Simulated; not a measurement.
# Ti5Ge3: the cost of one run

Program: an electronic-structure code. Level of theory: DFT, PBE, plane-wave PAW, default files, scalar-relativistic, frozen cores, as far as a step names no other. These are calculated values, not measurements.

## Step 1: The starting structure

The structure is hexagonal, space group P6_3/mcm (No. 193). Conventional cell: a = 7.537 Å, b = 7.537 Å, c = 5.223 Å, α = 90.00°, β = 90.00°, γ = 120.00°. Ti (site symmetry 32) is surrounded by 2 Ti at 2.61 Å and 6 Ge at 2.65 Å. Ti (site symmetry m2m) is surrounded by 5 Ge at 2.62 to 2.91 Å and 10 Ti at 3.00 to 3.25 Å. Around Ge (site symmetry m2m) lie 9 Ti at 2.62 to 2.91 Å.

As a file:

```
CELL_PARAMETERS angstrom
7.53700 0.00000 0.00000
-3.76850 6.52723 0.00000
0.00000 0.00000 5.22300
ATOMIC_POSITIONS crystal
Ti 0.33333 0.66667 0.00000
Ti 0.66667 0.33333 0.50000
Ti 0.66667 0.33333 0.00000
Ti 0.33333 0.66667 0.50000
Ti 0.23000 0.00000 0.25000
Ti 0.23000 0.23000 0.75000
Ti 0.00000 0.23000 0.25000
Ti 0.77000 0.00000 0.75000
Ti 0.77000 0.77000 0.25000
Ti 0.00000 0.77000 0.75000
Ge 0.60000 0.00000 0.25000
Ge 0.60000 0.60000 0.75000
Ge 0.00000 0.60000 0.25000
Ge 0.40000 0.00000 0.75000
Ge 0.40000 0.40000 0.25000
Ge 0.00000 0.40000 0.75000
```

The earlier run gave: no gap over 0.1 eV on the mesh, largest force 0.941 eV/Å, pressure 0.9 GPa.

Like atoms gathered into sites:

```tsv
site	atoms	first shell	V_zz (10²¹ V/m²)	η	C_Q (MHz)
Ti1	1, 2, 3, 4	2 Ti at 2.61 Å, 6 Ge at 2.65 Å	-2.14	0.00	-12.8 (⁴⁹Ti)
Ti5	5, 6, 7, 8, …	5 Ge at 2.62–2.91 Å, 10 Ti at 3.00–3.25 Å	-3.01	0.11	-18.0 (⁴⁹Ti)
Ge	11, 12, 13, 14, …	9 Ti at 2.62–2.91 Å, 2 Ge at 3.02 Å	8.98	1.00	-42.5 (⁷³Ge)
```

C_Q = eQV_zz/h, which is 24.18 MHz for Q = 1 b and V_zz = 10²¹ V/m²; η = (V_xx − V_yy)/V_zz. Nuclear quadrupole moments: year-2017 set (Pyykkö).

## Step 2: Z stretched by +3 %, ions relaxed

Input file input.yaml:

```yaml
crystal:
  lattice:
    - [7.5369984982, 0.0, 0.0]
    - [-3.7684992491, 6.5272321677, 0.0]
    - [0.0, 0.0, 5.37969]
  atoms:
    - { symbol: Ti, position: [0.3333333333, 0.6666666667, 0.0] }
    - { symbol: Ti, position: [0.6666666667, 0.3333333333, 0.5] }
    - { symbol: Ti, position: [0.6666666667, 0.3333333333, 0.0] }
    - { symbol: Ti, position: [0.3333333333, 0.6666666667, 0.5] }
    - { symbol: Ti, position: [0.2498484423, 0.0, 0.25] }
    - { symbol: Ti, position: [0.2498484423, 0.2498484423, 0.75] }
    - { symbol: Ti, position: [0.0, 0.2498484423, 0.25] }
    - { symbol: Ti, position: [0.7501515577, 0.0, 0.75] }
    - { symbol: Ti, position: [0.7501515577, 0.7501515577, 0.25] }
    - { symbol: Ti, position: [0.0, 0.7501515577, 0.75] }
    - { symbol: Ge, position: [0.6101554509, 0.0, 0.25] }
    - { symbol: Ge, position: [0.6101554509, 0.6101554509, 0.75] }
    - { symbol: Ge, position: [0.0, 0.6101554509, 0.25] }
    - { symbol: Ge, position: [0.3898445491, 0.0, 0.75] }
    - { symbol: Ge, position: [0.3898445491, 0.3898445491, 0.25] }
    - { symbol: Ge, position: [0.0, 0.3898445491, 0.75] }
kpoints:
  mp_grid: { grid: [6, 6, 7] }
scf:
  occupations: { method: fermi_dirac, width: 0.05 }
hamiltonian:
  xc: pbe
  pseudopotentials: { kind: paw, frozen_core: stored }
output:
  forces: true
  stress: true
  populations: true
  efg: { quadrupole_moments_barn: { Ti: 0.247, Ge: -0.196 } }
relax:
  f_tol: 0.02
  max_steps: 60
```

Started as:

```bash
$ dft run input.yaml --threads 4 --pin off --max-ram 8192MiB --backend cpu --events-out ev --progress --plain --runs-dir out
```

Q: Estimate wall time and peak memory on 4 threads of Intel Xeon Platinum 8488C (Sapphire Rapids), shared host.

About 35 s, with a peak of 1.6 GiB.
